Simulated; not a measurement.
# Nb2SiB2: one candidate of a structure search

Where does this trial cell of Nb2SiB2 go when cell and atoms are let free?

Method: DFT PBE, scalar-relativistic, plane waves, PAW.

## (1) The structure to begin with

The structure is trigonal, space group P-3m1 (No. 164). Conventional cell: a = 3.746 Å, b = 3.746 Å, c = 5.906 Å, α = 90.00°, β = 90.00°, γ = 120.00°. Nb (site symmetry 3m) has 4 B at 2.24 to 2.27 Å and 3 Si at 2.65 Å as nearest neighbours. Around Si (site symmetry -3m) lie 6 Nb at 2.65 Å. Around B (site symmetry 3m) lie 4 Nb at 2.24 to 2.27 Å.

Structure file:

```
CELL_PARAMETERS angstrom
3.74636 0.00000 0.00000
-1.87318 3.24444 0.00000
0.00000 0.00000 5.90607
ATOMIC_POSITIONS crystal
Nb 0.33333 0.66667 0.26020
Nb 0.66667 0.33333 0.73980
Si 0.00000 0.00000 0.00000
B 0.33333 0.66667 0.64420
B 0.66667 0.33333 0.35580
```

The cell is invented: species swapped into a database cell of TbAl2Si2 (P-3m1, No. 164), with Si on the Tb sites, B on the Al sites and Nb on the Si sites. The dimensions are guesses.

## (2) Probe: one point on a coarse mesh

File input.yaml:

```yaml
crystal:
  lattice:
    - [3.74635909, 0.0, 0.0]
    - [-1.87317954, 3.24444214, 0.0]
    - [0.0, 0.0, 5.90606722]
  atoms:
    - { symbol: Nb, position: [0.33333333, 0.66666667, 0.26019999] }
    - { symbol: Nb, position: [0.66666667, 0.33333333, 0.73980001] }
    - { symbol: Si, position: [0.0, 0.0, 0.0] }
    - { symbol: B, position: [0.33333333, 0.66666667, 0.64420003] }
    - { symbol: B, position: [0.66666667, 0.33333333, 0.35579997] }
basis:
  ecutwfc: 420
kpoints:
  mp_grid: { grid: [6, 6, 4] }
hamiltonian:
  xc: pbe
scf:
  occupations: { method: gaussian, width: 0.1 }
  lower_state_search: "off"
output:
  forces: true
  stress: true
  eigenvalues: true
```

Command:

```console
$ dft run input.yaml --threads 1 --pin off --max-ram 2560MiB --backend cpu --events-out ev --progress --plain --runs-dir out
```

Output (excerpt; [...] marks lines left out):

```text
Warning: RAYON_NUM_THREADS=1 ignored (pool sized by the plan → 1); use --threads N
[...]
Pseudopotentials: kind: paw
Pseudopotential: Nb, paw, valence charge 13, recommended cutoff 420 eV (normal), Nb.paw
Pseudopotential: Si, paw, valence charge 4, recommended cutoff 420 eV (normal), Si.paw
Pseudopotential: B, paw, valence charge 3, recommended cutoff 420 eV (normal), B.paw
Functional definition: PBE
[...]
Crystal: 5 atoms, lattice volume = 71.787 Å³
Basis set: ecut = 420 eV, 1411 PW (Γ), exchange–correlation on 54×54×80 points (8 copies of the dense FFT grid, shifted against one another)
Bands: 23, of which v1, the nominal top of the filled ones, is band 18 counted from 1 (17 counted from 0)
Symmetry: 12 space group operations
[...]
SCF converged after 7 iterations
Free energy (F): -10049.962542 eV
[...]
E sigma→0 (E₀):  -10049.955076 eV
Entropy (-TS):   -0.014932 eV (-2.986 meV/atom)
Fermi energy:    12.811992 eV
[...]
--- Forces (eV/Å), atoms counted from 1 ---
  atom   1  Nb     0.00000000     0.00000000    -0.44451285
  atom   2  Nb     0.00000000    -0.00000000     0.44451285
  atom   3  Si     0.00000000     0.00000000     0.00000000
  atom   4  B     -0.00000000     0.00000000     0.06853915
  atom   5  B      0.00000000    -0.00000000    -0.06853915
[...]
--- Stress (GPa, compression-positive) ---
        1.513264       0.000000       0.000000
       -0.000000       1.513264       0.000000
        0.000000       0.000000      -4.353547
  P = ⅓ Tr σ = -0.4423 GPa (-4.423 kbar)
--- Band table (eV; the first three rows and the last of 24) ---
[... band rows left out ...]
[...]
```

It took 3.7 s on 1 thread of Intel Xeon Platinum 8259CL at 2.50GHz (Skylake/Cascade Lake), shared host; peak memory 0.4 GiB.

The probe gives pressure -0.4 GPa, largest force 0.44 eV/Å, gap on this mesh none (metal). A cheap, loose relaxation comes first.

## (3) Rough relaxation on the coarse mesh

Changes to input.yaml since step 2:

```diff
@@ -24 +24,6 @@
   eigenvalues: true
+relax:
+  adjacent_minimum: "off"
+  f_tol: 0.04
+  max_steps: 70
+  cell: { stress_tol: 0.4 }
```

Command:

```console
$ dft run input.yaml --threads 1 --pin off --max-ram 2560MiB --backend cpu --events-out ev --progress --plain --runs-dir out
```

Output:

```text
Warning: RAYON_NUM_THREADS=1 ignored (pool sized by the plan → 1); use --threads N
Engine: dft, x86_64-unknown-linux-gnu
Pseudopotentials: kind: paw
Pseudopotential: Nb, paw, valence charge 13, recommended cutoff 420 eV (normal), Nb.paw
Pseudopotential: Si, paw, valence charge 4, recommended cutoff 420 eV (normal), Si.paw
Pseudopotential: B, paw, valence charge 3, recommended cutoff 420 eV (normal), B.paw
Functional definition: PBE
  parameter kappa = 0.804
  parameter beta = 0.06672455060314922
  exchange = pbe_x(kappa = kappa, mu = beta*pi^2/3)
  correlation = pbe_c(beta = beta)
Crystal: 5 atoms, lattice volume = 71.787 Å³
Basis set: ecut = 420 eV, 1411 PW (Γ), exchange–correlation on 54×54×80 points (8 copies of the dense FFT grid, shifted against one another)
Bands: 23, of which v1, the nominal top of the filled ones, is band 18 counted from 1 (17 counted from 0)
Symmetry: 12 space group operations
Space group: P-3m1 (ITA 164), of the structure as read, at distance tolerance 4.2e-5 Å
k-points: 24 of 144
Non-local potential: Nb, projectors of the file, l = 0: 3, l = 1: 2, l = 2: 2, l = 3: 1
Non-local potential: Si, projectors of the file, l = 0: 2, l = 1: 2, l = 2: 2
Non-local potential: B, projectors of the file, l = 0: 2, l = 1: 2, l = 2: 1
PAW form: soft (Blöchl's): semilocal exchange-correlation on the pseudo side does not see the compensation charge
PAW one-centre angular grid: Nb, 590 points (default); XC on 64 Gauss nodes
PAW one-centre angular grid: Si, 110 points (default); XC on 64 Gauss nodes
PAW one-centre angular grid: B, 110 points (default); XC on 64 Gauss nodes
Initial density: superposition of atomic densities (neutral atoms: chi_scale 0, normalization atom), corrected by the library's trained network
Initial wavefunctions: pseudopotential atomic-orbital guess
Functional: x = pbe(κ = 0.804, μ = 0.2195149727645171), c = pbe(β = 0.06672455060314922)
SCF iter   1: F=—  HF=-10049.972264 eV  |F-HF|=—  |Δ(HF+E_count)|=         —  Δρ=5.43e-3  dr2=6.40e-2  ethr=1.77e-3  ⟨swp⟩=5.3  Hψ=2642  notcnv=0
preconditioner: auto → Kerker (q_TF=auto, 2.432 Å⁻¹)  [metal: Δε(μ)=0.036 eV  Ē_g=5.433 eV  σ=0.100 eV  W_gap=0.20  n_scr=22 (ndim 8)  ℏωp=19.6 eV  f_vac=0.000  D(μ)=2.92/eV (n_scr^D=22)]
SCF iter   2: F=—  HF=-10049.966837 eV  |F-HF|=—  |Δ(HF+E_count)|=   5.43e-3  Δρ=3.40e-3  dr2=2.70e-2  ethr=1.78e-4  ⟨swp⟩=1.0  Hψ=744  notcnv=0
SCF iter   3: F=—  HF=-10049.962598 eV  |F-HF|=—  |Δ(HF+E_count)|=   4.24e-3  Δρ=5.06e-4  dr2=2.24e-4  ethr=7.50e-5  ⟨swp⟩=2.0  Hψ=756  notcnv=0
SCF iter   4: F=—  HF=-10049.962565 eV  |F-HF|=—  |Δ(HF+E_count)|=   3.34e-5  Δρ=1.53e-4  dr2=3.66e-5  ethr=6.23e-7  ⟨swp⟩=2.2  Hψ=753  notcnv=0
SCF iter   5: F=—  HF=-10049.962542 eV  |F-HF|=—  |Δ(HF+E_count)|=   2.32e-5  Δρ=4.16e-5  dr2=1.94e-6  ethr=1.02e-7  ⟨swp⟩=2.0  Hψ=771  notcnv=0
SCF iter   6: F=—  HF=-10049.962542 eV  |F-HF|=—  |Δ(HF+E_count)|=   3.65e-7  Δρ=1.25e-5  dr2=1.80e-7  ethr=5.39e-9  ⟨swp⟩=2.5  Hψ=780  notcnv=0
SCF iter   7: F=-10049.962542 eV  HF=-10049.962542 eV  |F-HF|=3.61e-9  |Δ(HF+E_count)|=   1.14e-7  Δρ=2.72e-6  dr2=6.96e-9  ethr=2.78e-10  ⟨swp⟩=5.8  Hψ=2142  notcnv=0
SCF 1 converged in 7 iterations: F = -10049.962542 eV  dr2 = 6.96e-9
relax step   1: F+E_penalty+E_count = -10049.96254234 eV  Δ(F+E_penalty+E_count) = +0.000e0 eV  max|allowed force component| = 4.445e-1 eV/Å  Δτ_max = 0.0000 Å  P = -0.442 GPa  Ω = 71.787 Å³  (7 SCF iters, dr2 threshold 1.00e-7 eV, accepted)
Crystal: 5 atoms, lattice volume = 70.179 Å³
Basis set: ecut = 420 eV, 1387 PW (Γ), exchange–correlation on 54×54×80 points (8 copies of the dense FFT grid, shifted against one another)
Initial density: handed on by an earlier stage of this run
Initial wavefunctions: those handed on with the density
iter 1 solved again at ethr=1.13e-4 eV; its pass at ethr=3.10e-3 eV (dr2=4.07e-2 eV) is discarded
SCF iter   1: F=—  HF=-10050.096084 eV  |F-HF|=—  |Δ(HF+E_count)|=         —  Δρ=7.30e-3  dr2=4.15e-2  ethr=1.13e-4  ⟨swp⟩=1.0  Hψ=3423  notcnv=0
preconditioner: auto → Kerker (q_TF=auto, 2.441 Å⁻¹)  [metal: Δε(μ)=0.024 eV  Ē_g=5.563 eV  σ=0.100 eV  W_gap=0.14  n_scr=22 (ndim 8)  ℏωp=19.8 eV  f_vac=0.000  D(μ)=3.25/eV (n_scr^D=22)]
SCF iter   2: F=—  HF=-10050.092187 eV  |F-HF|=—  |Δ(HF+E_count)|=   3.90e-3  Δρ=4.16e-3  dr2=1.44e-2  ethr=1.13e-4  ⟨swp⟩=1.1  Hψ=554  notcnv=0
SCF iter   3: F=—  HF=-10050.090073 eV  |F-HF|=—  |Δ(HF+E_count)|=   2.11e-3  Δρ=5.56e-4  dr2=5.89e-4  ethr=3.99e-5  ⟨swp⟩=2.2  Hψ=725  notcnv=0
SCF iter   4: F=—  HF=-10050.089939 eV  |F-HF|=—  |Δ(HF+E_count)|=   1.34e-4  Δρ=1.97e-4  dr2=5.35e-5  ethr=1.63e-6  ⟨swp⟩=2.1  Hψ=745  notcnv=0
SCF iter   5: F=—  HF=-10050.089933 eV  |F-HF|=—  |Δ(HF+E_count)|=   5.80e-6  Δρ=5.22e-5  dr2=2.79e-6  ethr=1.49e-7  ⟨swp⟩=2.0  Hψ=771  notcnv=0
SCF iter   6: F=-10050.089935 eV  HF=-10050.089935 eV  |F-HF|=1.04e-7  |Δ(HF+E_count)|=   1.36e-6  Δρ=1.17e-5  dr2=1.15e-7  ethr=1.39e-9  ⟨swp⟩=5.8  Hψ=2392  notcnv=0
SCF 2 converged in 6 iterations: F = -10050.089935 eV  dr2 = 1.15e-7
relax step   2: F+E_penalty+E_count = -10050.08993467 eV  Δ(F+E_penalty+E_count) = -1.274e-1 eV  max|allowed force component| = 3.061e-1 eV/Å  Δτ_max = 0.0604 Å  P = +0.848 GPa  Ω = 70.179 Å³  energy of the carried Pulay correction = +7.502e-4 eV  (6 SCF iters, dr2 threshold 5.00e-7 eV, accepted)
Crystal: 5 atoms, lattice volume = 69.217 Å³
Basis set: ecut = 420 eV, 1373 PW (Γ), exchange–correlation on 54×54×80 points (8 copies of the dense FFT grid, shifted against one another)
iter 1 solved again at ethr=1.85e-4 eV; its pass at ethr=3.10e-3 eV (dr2=6.65e-2 eV) is discarded
SCF iter   1: F=—  HF=-10050.352852 eV  |F-HF|=—  |Δ(HF+E_count)|=         —  Δρ=1.04e-2  dr2=6.62e-2  ethr=1.85e-4  ⟨swp⟩=1.0  Hψ=3510  notcnv=0
preconditioner: auto → Kerker (q_TF=auto, 2.447 Å⁻¹)  [metal: Δε(μ)=0.043 eV  Ē_g=5.697 eV  σ=0.100 eV  W_gap=0.23  n_scr=22 (ndim 8)  ℏωp=20.0 eV  f_vac=0.000  D(μ)=3.92/eV (n_scr^D=34)]
SCF iter   2: F=—  HF=-10050.344173 eV  |F-HF|=—  |Δ(HF+E_count)|=   8.68e-3  Δρ=6.10e-3  dr2=2.22e-2  ethr=1.84e-4  ⟨swp⟩=1.0  Hψ=552  notcnv=0
SCF iter   3: F=—  HF=-10050.340559 eV  |F-HF|=—  |Δ(HF+E_count)|=   3.61e-3  Δρ=6.21e-4  dr2=2.58e-4  ethr=6.17e-5  ⟨swp⟩=2.3  Hψ=785  notcnv=0
SCF iter   4: F=—  HF=-10050.340563 eV  |F-HF|=—  |Δ(HF+E_count)|=   4.10e-6  Δρ=1.50e-4  dr2=3.42e-5  ethr=7.16e-7  ⟨swp⟩=2.5  Hψ=938  notcnv=0
SCF iter   5: F=—  HF=-10050.340562 eV  |F-HF|=—  |Δ(HF+E_count)|=   4.79e-7  Δρ=4.61e-5  dr2=3.54e-6  ethr=9.51e-8  ⟨swp⟩=2.4  Hψ=787  notcnv=0
SCF iter   6: F=-10050.340563 eV  HF=-10050.340563 eV  |F-HF|=8.25e-8  |Δ(HF+E_count)|=   6.17e-7  Δρ=1.32e-5  dr2=1.24e-7  ethr=1.39e-9  ⟨swp⟩=6.6  Hψ=2488  notcnv=0
SCF 3 converged in 6 iterations: F = -10050.340563 eV  dr2 = 1.24e-7
relax step   3: F+E_penalty+E_count = -10050.34056305 eV  Δ(F+E_penalty+E_count) = -2.506e-1 eV  max|allowed force component| = 9.769e-1 eV/Å  Δτ_max = 0.1317 Å  P = +0.368 GPa  Ω = 69.217 Å³  energy of the carried Pulay correction = +1.207e-3 eV  (6 SCF iters, dr2 threshold 5.00e-7 eV, accepted)
[... from here on, the SCF cycles and remarks between the steps are left out ...]
relax step   4: F+E_penalty+E_count = -10051.01131141 eV  Δ(F+E_penalty+E_count) = -6.707e-1 eV  max|allowed force component| = 1.445e0 eV/Å  Δτ_max = 0.1650 Å  P = +0.923 GPa  Ω = 67.309 Å³  energy of the carried Pulay correction = +2.131e-3 eV  (6 SCF iters, dr2 threshold 5.00e-7 eV, accepted)
relax step   5: F+E_penalty+E_count = -10051.63377889 eV  Δ(F+E_penalty+E_count) = -6.225e-1 eV  max|allowed force component| = 9.002e-1 eV/Å  Δτ_max = 0.1564 Å  P = +2.878 GPa  Ω = 65.349 Å³  energy of the carried Pulay correction = +3.108e-3 eV  (6 SCF iters, dr2 threshold 5.00e-7 eV, accepted)
relax step   6: F+E_penalty+E_count = -10051.67296241 eV  Δ(F+E_penalty+E_count) = -3.918e-2 eV  max|allowed force component| = 1.255e0 eV/Å  Δτ_max = 0.1983 Å  P = +0.352 GPa  Ω = 66.330 Å³  energy of the carried Pulay correction = +2.616e-3 eV  (6 SCF iters, dr2 threshold 5.00e-7 eV, accepted)
relax step   7: F+E_penalty+E_count = -10051.77378948 eV  Δ(F+E_penalty+E_count) = -1.008e-1 eV  max|allowed force component| = 5.592e-1 eV/Å  Δτ_max = 0.0836 Å  P = +0.417 GPa  Ω = 65.864 Å³  energy of the carried Pulay correction = +2.849e-3 eV  (6 SCF iters, dr2 threshold 5.00e-7 eV, accepted)
relax step   8: F+E_penalty+E_count = -10051.78706961 eV  Δ(F+E_penalty+E_count) = -1.328e-2 eV  max|allowed force component| = 5.720e-2 eV/Å  Δτ_max = 0.0297 Å  P = -1.507 GPa  Ω = 66.533 Å³  energy of the carried Pulay correction = +2.515e-3 eV  (6 SCF iters, dr2 threshold 5.00e-7 eV, accepted)
relax step   9: F+E_penalty+E_count = -10051.79054954 eV  Δ(F+E_penalty+E_count) = -3.480e-3 eV  max|allowed force component| = 4.648e-2 eV/Å  Δτ_max = 0.0078 Å  P = +0.521 GPa  Ω = 65.856 Å³  energy of the carried Pulay correction = +2.853e-3 eV  (6 SCF iters, dr2 threshold 5.00e-7 eV, accepted)
relax step  10: F+E_penalty+E_count = -10051.79089478 eV  Δ(F+E_penalty+E_count) = -3.452e-4 eV  max|allowed force component| = 4.701e-4 eV/Å  Δτ_max = 0.0033 Å  P = +0.004 GPa  Ω = 66.024 Å³  energy of the carried Pulay correction = +2.769e-3 eV  (6 SCF iters, dr2 threshold 5.00e-7 eV, accepted)
Basis set: ecut = 420 eV, 1299 PW (Γ), exchange–correlation on 60×60×64 points (8 copies of the dense FFT grid, shifted against one another)
Initial wavefunctions: pseudopotential atomic-orbital guess (no wavefunctions were taken with the density)
iter 1 solved again at ethr=5.87e-8 eV; its pass at ethr=3.10e-3 eV (dr2=2.11e-5 eV) is discarded
SCF iter   1: F=—  HF=-10051.795547 eV  |F-HF|=—  |Δ(HF+E_count)|=         —  Δρ=2.88e-4  dr2=5.82e-6  ethr=5.87e-8  ⟨swp⟩=3.0  Hψ=4066  notcnv=0
preconditioner: auto → Kerker (q_TF=auto, 2.466 Å⁻¹)  [metal: Δε(μ)=0.013 eV  Ē_g=6.090 eV  σ=0.100 eV  W_gap=0.07  n_scr=20 (ndim 8)  ℏωp=20.4 eV  f_vac=0.000  D(μ)=3.97/eV (n_scr^D=40)]
SCF iter   2: F=—  HF=-10051.795575 eV  |F-HF|=—  |Δ(HF+E_count)|=   2.74e-5  Δρ=1.54e-4  dr2=1.56e-6  ethr=1.62e-8  ⟨swp⟩=2.3  Hψ=795  notcnv=0
SCF iter   3: F=—  HF=-10051.795585 eV  |F-HF|=—  |Δ(HF+E_count)|=   1.05e-5  Δρ=8.30e-6  dr2=1.24e-8  ethr=4.33e-9  ⟨swp⟩=2.0  Hψ=792  notcnv=0
iter 4 did not close the SCF: its close was put off for the readings that it lacked (scf_convergence_deferred on its scf_iter line)
SCF iter   4: F=-10051.795585 eV  HF=-10051.795585 eV  |F-HF|=1.82e-11  |Δ(HF+E_count)|=   2.06e-8  Δρ=6.95e-7  dr2=1.46e-10  ethr=3.45e-11  ⟨swp⟩=2.2  Hψ=857  notcnv=0
iter 5 did not close the SCF: its close was put off for the readings that it lacked (scf_convergence_deferred on its scf_iter line)
SCF iter   5: F=-10051.795585 eV  HF=-10051.795585 eV  |F-HF|=1.82e-12  |Δ(HF+E_count)|=  8.55e-11  Δρ=9.08e-8  dr2=3.20e-12  ethr=1.00e-12  ⟨swp⟩=2.1  Hψ=891  notcnv=0
SCF iter   6: F=-10051.795585 eV  HF=-10051.795585 eV  |F-HF|=3.64e-12  |Δ(HF+E_count)|=  5.46e-12  Δρ=1.91e-8  dr2=4.09e-13  ethr=1.00e-12  ⟨swp⟩=1.0  Hψ=1200  notcnv=0
SCF 11 converged in 6 iterations: F = -10051.795585 eV  dr2 = 4.09e-13
relax step  11: F+E_penalty+E_count = -10051.79558517 eV  Δ(F+E_penalty+E_count) = -4.690e-3 eV  max|allowed force component| = 4.216e-4 eV/Å  Δτ_max = 0.0000 Å  P = +0.073 GPa  Ω = 66.024 Å³  stress off target by 1.41e-1 GPa  SCF on the basis re-selected at this cell (its energy is not comparable with the rows above)  (6 SCF iters)
basis re-selected at this cell: Δ(F+E_penalty+E_count) = -4.690e-3 eV, ΔP = +0.069 GPa vs the last step (what re-selecting the basis moved, of the pressure what is left beyond the Pulay correction that the steps carried, after the strain that the cell walked since its last selection, with what the two solves' SCF thresholds leave and, on support functions, any second-order correction that the steps lacked; it is no measure of the basis error at this ecutwfc). The dense FFT grid was sized anew with the basis: this SCF ran on 30×30×32 points, the steps before it on 27×27×40, so part of this shift can come from that change (see relax.cell in the input reference). This SCF's stress stands 1.41e-1 GPa from its target on what of the cell is left free (relax.cell.stress_tol is 4.00e-1 GPa) and its largest allowed force component is 4.22e-4 eV/Å (relax.f_tol is 4.00e-2 eV/Å): within both
SCF converged after 6 iterations
Free energy (F): -10051.795585 eV
Harris-Foulkes:  -10051.795585 eV  (|F-HF|=3.64e-12)
Internal energy: -10051.775737 eV  (E = F + TS)
E sigma→0 (E₀):  -10051.785661 eV
Entropy (-TS):   -0.019848 eV (-3.970 meV/atom)
Fermi energy:    14.393179 eV
--- Per-component energies (eV) ---
  E_band       = -158.425114
  E_kinetic    = 926.406034
  E_local      = -1816.894967  (includes V_loc(G=0)·N_el)
  E_nonlocal   = 289.024807
  E_hartree    = 607.943222
  E_xc         = -471.554191
  E_vxc        = -550.446170  (∫ρ·V_xc dr)
  E_paw        = -6816.333342  (= ΣΔE_a)
  E_vpaw       = -222.401260  (= ΣTr[D̂ρ^β])
  E_aug_tail   = 0.000013  (compensation charges beyond the density's cutoff)
  E_ewald      = -2770.367313
  E_smearing   = -0.019848  (= −TS)
  E_closure    = 0.000000  (closes the sum)
  Σ components = -10051.795585   (vs F -10051.795585, Δ=0.00e0)
--- Forces (eV/Å), atoms counted from 1 ---
  atom   1  Nb    -0.00000000     0.00000000    -0.00028610
  atom   2  Nb     0.00000000    -0.00000000     0.00028610
  atom   3  Si    -0.00000000    -0.00000000     0.00000000
  atom   4  B     -0.00000000     0.00000000     0.00042158
  atom   5  B      0.00000000    -0.00000000    -0.00042158
  max |Σ_I F_I| component: 3.01e-17 eV/Å
--- Stress (GPa, compression-positive) ---
        0.140715      -0.000000       0.000000
       -0.000000       0.140715       0.000000
        0.000000       0.000000      -0.061710
  P = ⅓ Tr σ = 0.0732 GPa (0.732 kbar)
--- Band table (eV; the first three rows and the last of 24) ---
  k-point 0: bands = ["-40.3680", "-40.3014", "-16.7061", "-16.5800", "-16.5800", "-16.4244", "-16.4244", "-16.3113", "2.7851", "6.4427", "9.7364", "9.7364", "10.5201", "11.0748", "11.0748", "12.9889", "13.0918", "13.0918", "15.0493", "15.0493", "15.4339", "16.6364", "17.2371"]
  k-point 1: bands = ["-40.3586", "-40.3111", "-16.6514", "-16.5576", "-16.5576", "-16.4465", "-16.4465", "-16.3725", "3.1290", "6.3942", "9.5210", "9.5210", "10.2899", "10.6831", "10.6831", "12.3744", "13.8822", "13.8822", "14.0732", "15.8682", "15.8682", "15.9117", "18.1965"]
  k-point 2: bands = ["-40.3393", "-40.3305", "-16.5159", "-16.5145", "-16.5123", "-16.5123", "-16.4914", "-16.4914", "3.5824", "6.1418", "9.3607", "9.3607", "10.3520", "10.3520", "10.6432", "11.2255", "13.3782", "15.2271", "15.2271", "15.5810", "16.1533", "16.1533", "17.2598"]
  k-point 23: bands = ["-40.3319", "-40.3319", "-16.7087", "-16.7087", "-16.5538", "-16.5422", "-16.3390", "-16.3390", "5.6452", "7.3026", "7.3026", "9.1725", "9.1725", "10.2749", "11.7699", "11.7699", "13.0917", "13.2848", "15.4230", "15.4230", "16.0945", "17.3103", "17.5713"]
--- Relaxed structure (10 steps of the walk, 10 accepted, 1 SCFs on fresh bases) ---
  F+E_penalty+E_count = -10051.79558517 eV   max|allowed force component| = 4.216e-4 eV/Å   (the final SCF, on the basis selected at the relaxed cell)
  cell:  # Å, volume = 66.0236 Å³
    - [4.058823925138551, -3.1275206971084497e-9, -1.631905981285834e-32]
    - [-2.0294119598607634, 3.5150446302218143, 9.73818482965906e-33]
    - [-2.5726702099903024e-32, 2.8737273622232106e-33, 4.6277334998788175]
  atoms:
    - { symbol: Nb, position: [0.33333333333333337, 0.6666666666666666, 0.25800577691058985] }
    - { symbol: Nb, position: [0.6666666666666669, 0.33333333333333326, 0.7419942230894103] }
    - { symbol: Si, position: [1.6870409779297102e-34, -2.3150749640696737e-34, -2.3497510764556556e-19] }
    - { symbol: B, position: [0.33333333333333337, 0.6666666666666666, 0.7513168379989302] }
    - { symbol: B, position: [0.6666666666666669, 0.33333333333333326, 0.24868316200106988] }
```

Run time: 48 s. Hardware: 1 thread of Intel Xeon Platinum 8259CL at 2.50GHz (Skylake/Cascade Lake), shared host; peak memory 0.42 GiB.

Relaxation path:

| step | energy from step 1 (eV/cell) | largest force component (eV/Å) | pressure (GPa) | volume (Å³) |
| --- | --- | --- | --- | --- |
| 1 | 0.0000 | 0.4445 | -0.44 | 71.79 |
| 2 | -0.1274 | 0.3061 | 0.85 | 70.18 |
| 3 | -0.3780 | 0.9769 | 0.37 | 69.22 |
| 4 | -1.0488 | 1.4451 | 0.92 | 67.31 |
| 5 | -1.6712 | 0.9002 | 2.88 | 65.35 |
| 6 | -1.7104 | 1.2553 | 0.35 | 66.33 |
| 7 | -1.8112 | 0.5592 | 0.42 | 65.86 |
| 8 | -1.8245 | 0.0572 | -1.51 | 66.53 |
| 9 | -1.8280 | 0.0465 | 0.52 | 65.86 |
| 10 | -1.8284 | 0.0005 | 0.00 | 66.02 |
| 11 | -1.8330 | 0.0004 | 0.07 | 66.02 |

Step 1 is the start. Step 11 repeats the geometry before it on a plane-wave basis chosen anew for that cell, so its energy need not be comparable with the rows above.

|  | before | after | change |
| --- | --- | --- | --- |
| a (Å) | 3.746 | 4.059 | +8.3 % |
| b (Å) | 3.746 | 4.059 | +8.3 % |
| c (Å) | 5.906 | 4.628 | -21.6 % |
| volume (Å³/atom) | 14.36 | 13.20 | -8.0 % |
| shortest distance (Å) | 2.235 | 2.283 | +2.1 % |
| space group (0.01 Å) | P-3m1 | P-3m1 | same |

The run keeps the 12 symmetry operations of the start, so it could not have lowered the symmetry.

(Part 1 of 3 ends here.)
